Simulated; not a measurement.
A first try at energies of removing a hydrogen of CH7BOSi, SMILES OBC[SiH3], using the program's Python interface.

`ch7bosi.py`
```python
"""X-H bond energies of CH7BOSi without relaxation."""

import dft as az


def single_point(molecule, charge=0, unpaired=0):
    calc = molecule.calculation().basis(gaussian="pcseg-2").functional("pbe")
    if charge:
        calc = calc.charge(charge)
    if unpaired:
        calc = calc.spin("collinear", total=unpaired)
    report = calc.run().report
    if report["published_state_doubts"]:
        print("  doubts:", report["published_state_doubts"])
    return report["free_energy"]

def without(molecule, index):
    rest = az.Crystal.molecule()
    for i, site in enumerate(molecule.cartesian_sites):
        if i != index:
            rest = rest.atom(site.symbol, site.position_ang)
    return rest

mol = (
    az.Crystal.molecule()
    .atom("O", [-0.9148, 1.718, 0.0373])
    .atom("B", [-0.2611, 0.9626, 1.027])
    .atom("C", [0.4475, -0.3973, 0.6382])
    .atom("Si", [0.3981, -0.8133, -1.1694])
    .atom("H", [-1.891, 1.4147, 0.0256])
    .atom("H", [-0.2226, 1.3604, 2.1449])
    .atom("H", [0.0664, -1.2203, 1.2544])
    .atom("H", [1.5949, -0.2905, 0.8991])
    .atom("H", [1.0307, -2.0706, -1.3904])
    .atom("H", [-1.0944, -0.9696, -1.4924])
    .atom("H", [0.9116, 0.249, -1.9538])
)

whole = single_point(mol, 0)
hydrogen = single_point(az.Crystal.molecule().atom("H", (0, 0, 0)), 0, 1)
print(f"E(molecule) = {whole:.5f} eV, E(H) = {hydrogen:.5f} eV")
for index in [4, 5, 7]:
    radical = single_point(without(mol, index), 0, 1)
    print(f"H{index}: homolysis {96.485332 * (radical + hydrogen - whole):.1f} kJ/mol")
```

```console
$ python ch7bosi.py
Traceback (most recent call last):
  File "ch7bosi.py", line 39, in <module>
    whole = single_point(mol, 0)
  File "ch7bosi.py", line 15, in single_point
    return report["free_energy"]
           ~~~~~~^^^^^^^^^^^^^^^
KeyError: 'free_energy'
$ echo $?
1
```

What is wrong, and how is it mended?

The fault: the report has no such key (the free energy stands under free_energy_ev). The change:

```diff
--- before
+++ after
@@ -14,3 +14,3 @@
         print("  doubts:", report["published_state_doubts"])
-    return report["free_energy"]
+    return report["free_energy_ev"]
```

After the fix:

Running `python ch7bosi.py` prints:
```text
E(molecule) = -11745.20049 eV, E(H) = -13.60312 eV
H4: homolysis 381.3 kJ/mol
H5: homolysis 420.9 kJ/mol
H7: homolysis 424.4 kJ/mol
```

What to keep in mind:
- Total energies depend on the basis set; only differences at equal settings carry meaning.
- The geometry is a force-field or estimated start, not a minimum of this method, and the basis set is short of its limit. All parts are taken at fixed geometry, without zero-point energy.
- Hardware and time: 29 s on 1 thread of Arm Neoverse V2, on a shared host, peak memory 0.32 GiB.
